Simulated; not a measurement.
**SiTe2 (2H monolayer type, one sheet): Wannier runs under varied settings**

Which of these Wannier inputs for SiTe2 (2H monolayer type, one sheet) end well? Each is run as it stands.

Program: an electronic-structure code. Level of theory: plane waves, PAW; the settings change from run to run, as each input shows. These are calculated values, not measurements.

## Step 1: The starting structure

Symmetry: P-6m2, No. 187, hexagonal system. The conventional cell has a = 3.631 Å, b = 3.631 Å, c = 31.430 Å, α = 90.00°, β = 90.00°, γ = 120.00°. Si (site symmetry -6m2) has 6 Te at 2.78 Å as nearest neighbours. Te (site symmetry 3m) has 3 Si at 2.78 Å as nearest neighbours.

Coordinates:

```
CELL_PARAMETERS angstrom
3.63077 0.00000 0.00000
-1.81539 3.14434 0.00000
0.00000 0.00000 31.42967
ATOMIC_POSITIONS crystal
Si 0.33333 0.66667 0.28635
Te 0.66667 0.33333 0.34468
Te 0.66667 0.33333 0.22803
```

The cell was relaxed beforehand with r2SCAN; those runs aren't shown. The cell holds one sheet and vacuum, and is periodic in the plane alone; ε, where given, is a mean over the whole height of the cell, so ε₂ and ε₁ − 1 scale inversely with that height and aren't the sheet's own values. No run includes spin-orbit coupling, which matters for Te.

## Step 2: Run 1

input.yaml reads:

```yaml
crystal:
  lattice:
    - [3.6307732246, 0.0, 0.0]
    - [-1.8153866123, 3.1443418479, 0.0]
    - [0.0, 0.0, 31.4296699082]
  atoms:
    - { symbol: Si, position: [0.3333333333, 0.6666666667, 0.2863536279] }
    - { symbol: Te, position: [0.6666666667, 0.3333333333, 0.3446796094] }
    - { symbol: Te, position: [0.6666666667, 0.3333333333, 0.2280276463] }
  periodic: [true, true, false]
kpoints:
  mp_grid: { grid: [6, 6, 1] }
  band_path:
    path:
      - [0, 0, 0]
      - [0.5, 0, 0]
      - [0.3333333333333, 0.3333333333333, 0]
      - [0, 0, 0]
    npoints: 10
hamiltonian:
  xc: pbe
scf:
  occupations: { method: fermi_dirac, width: 0.02 }
  n_extra_bands: 6
output:
  forces: false
  stress: false
  eigenvalues: true
  wannier:
    kmesh: [3, 3, 1]
    projections: [{ species: Te, l: s, shell: 5 }, { species: Te, l: p, shell: 5 }]
    minimise: true
    write_hr: true
    conv_tol: 1.0e-08
    max_iter: 1000
```

Standard output (excerpt; [...] marks lines left out):

```text
scf.n_extra_bands = 6 over 18 filled bands (N_el = 36.0): the run solves 24 bands
[...]
Pseudopotentials: kind: paw
Pseudopotential: Si, paw, valence charge 4, recommended cutoff 420 eV (normal), Si.paw
Pseudopotential: Te, paw, valence charge 16, recommended cutoff 420 eV (normal), Te.paw
Functional definition: PBE
[...]
Crystal: 3 atoms, lattice volume = 358.813 Å³
Basis set: ecut = 420 eV, 6933 PW (Γ)
Bands: 24, of which v1, the nominal top of the filled ones, is band 18 counted from 1 (17 counted from 0)
Symmetry: 12 space group operations
Space group: P-6m2 (ITA 187), of the structure as read, at distance tolerance 7.1e-5 Å
k-points: 7 of 36 (time reversal used)
[...]
SCF iter   1: F=—  HF=-14594.745428 eV  |F-HF|=—  |Δ(HF+E_count)|=         —  Δρ=1.63e-3  dr2=1.65e-2  ethr=1.77e-3  ⟨swp⟩=14.9  Hψ=1363  notcnv=0
[...]
SCF iter   7: F=-14594.744934 eV  HF=-14594.744934 eV  |F-HF|=1.60e-8  |Δ(HF+E_count)|=   8.15e-8  Δρ=2.01e-6  dr2=2.80e-8  ethr=2.78e-10  ⟨swp⟩=15.6  Hψ=799  notcnv=0
[...]
NSCF: frozen V_eff on 31 k-points, pencils in batches of 32, up to order 108
NSCF: frozen V_eff on 6 k-points
WARN: eigensolver did not converge in 6 slots of this pass, the one above among them; of largest residual over every band (k=0): 3 band(s) unlocked (lowest unlocked band 21, counted from 0; max residual 5.71e-2 eV among the unlocked bands, 5.71e-2 eV over every band); of lowest unlocked [...]
the Wannier pass solved 6 of the 9 points of its mesh, and has the states at the others by symmetry: states obtained by the crystal's operations at points that were solved too leave a residual of 3.91e-13 eV (read by the count's bands and the next), within 1.67e-5 eV
NSCF: frozen V_eff on 6 k-points
the Wannier pass solved 6 of the 9 points of its mesh, and has the states at the others by symmetry: states obtained by the crystal's operations at points that were solved too leave a residual of 6.02e-13 eV (read by the count's bands and the next), within 1.67e-5 eV
SCF converged after 7 iterations
Free energy (F): -14594.744934 eV
[...]
E sigma→0 (E₀):  -14594.742848 eV
Entropy (-TS):   -0.004173 eV (-1.391 meV/atom)
Fermi energy:    -5.127243 eV
[...]
--- Band table (eV; the first three rows and the last of 7) ---
[...]
  ° read free of the cell's end (the report's vacuum.weakly_bound_levels)
Wannier search: line search 1 of at most 1000: gauge-dependent spread (as the search counts it) 5.4544350 Å², largest recent change 7.0e-2 Å² and fall left 3.3e-1 Å² against conv_tol 1.0e-8 Å², 0 stops escaped
```

Wall time 6.6 s (1 × NVIDIA H100 80GB HBM3 with 2 threads of AMD EPYC 7R13 (Zen 3), shared host); peak host memory 1.3 GiB.

The run ended, but the log doubts its result. The cause: the eigensolver left some bands unconverged. The analysis is set aside.

## Step 3: Run 2

input.yaml, as its differences from that of step 2:

```diff
@@ -29,4 +29,4 @@
   wannier:
-    kmesh: [3, 3, 1]
-    projections: [{ species: Te, l: s, shell: 5 }, { species: Te, l: p, shell: 5 }]
+    kmesh: [6, 6, 1]
+    projections: [{ species: Te, l: p, shell: 5 }]
     minimise: true
@@ -35 +35,2 @@
     max_iter: 1000
+    disentanglement: { window: [-28.71, 14.76] }
```

Standard output (excerpt; [...] marks lines left out):

```text
scf.n_extra_bands = 6 over 18 filled bands (N_el = 36.0): the run solves 24 bands
[...]
[... 4 set-up lines as earlier in the session ...]
[...]
Crystal: 3 atoms, lattice volume = 358.813 Å³
Basis set: ecut = 420 eV, 6933 PW (Γ)
Bands: 24, of which v1, the nominal top of the filled ones, is band 18 counted from 1 (17 counted from 0)
[... 2 set-up lines as earlier in the session ...]
k-points: 7 of 36 (time reversal used)
[...]
SCF iter   1: F=—  HF=-14594.745428 eV  |F-HF|=—  |Δ(HF+E_count)|=         —  Δρ=1.63e-3  dr2=1.65e-2  ethr=1.77e-3  ⟨swp⟩=14.9  Hψ=1363  notcnv=0
[...]
SCF iter   7: F=-14594.744934 eV  HF=-14594.744934 eV  |F-HF|=1.60e-8  |Δ(HF+E_count)|=   8.15e-8  Δρ=2.01e-6  dr2=2.80e-8  ethr=2.78e-10  ⟨swp⟩=15.6  Hψ=799  notcnv=0
[...]
WARN: eigensolver did not converge in 2 slots of this pass, the one above among them; of largest residual over every band (k=9): 1 band(s) unlocked (lowest unlocked band 23, counted from 0; max residual 2.61e-2 eV among the unlocked bands, 2.61e-2 eV over every band); of lowest unlocked [...]
NSCF: frozen V_eff on 10 k-points
the Wannier pass solved 10 of the 36 points of its mesh, and has the states at the others by symmetry: states obtained by the crystal's operations at points that were solved too leave a residual of 6.76e-13 eV (read by the count's bands and the next), within 8.33e-6 eV
NSCF: frozen V_eff on 10 k-points
the Wannier pass solved 10 of the 36 points of its mesh, and has the states at the others by symmetry: states obtained by the crystal's operations at points that were solved too leave a residual of 7.23e-13 eV (read by the count's bands and the next), within 8.33e-6 eV
SCF converged after 7 iterations
Free energy (F): -14594.744934 eV
[...]
E sigma→0 (E₀):  -14594.742848 eV
Entropy (-TS):   -0.004173 eV (-1.391 meV/atom)
Fermi energy:    -5.127243 eV
[...]
--- Band table (eV; the first three rows and the last of 7) ---
[...]
  ° read free of the cell's end (the report's vacuum.weakly_bound_levels)
Wannier search: line search 1 of at most 1000: gauge-dependent spread (as the search counts it) 3.4319718 Å², largest recent change 1.3e0 Å² and fall left 6.2e-4 Å² against conv_tol 1.0e-8 Å², 0 stops escaped
```

Run time: 37 s. Hardware: 1 × NVIDIA H100 80GB HBM3 with 2 threads of AMD EPYC 7R13 (Zen 3), shared host; peak host memory 1.4 GiB.

The run ended, but the log doubts its result. The cause: the eigensolver left some bands unconverged. The analysis is set aside.

## Step 4: How the runs ended

| run | settings | ended | fault | time |
| --- | --- | --- | --- | --- |
| 1 | PBE, 8 functions, 3×3×1 | ended with warnings | the eigensolver left some bands unconverged | 6.6 s |
| 2 | PBE, 6 functions, 6×6×1, window -28.71 to 14.76 eV | ended with warnings | the eigensolver left some bands unconverged | 37 s |

**Reading.** 2 ended with warnings. No run passed without a fault or warning, so no result is quoted.
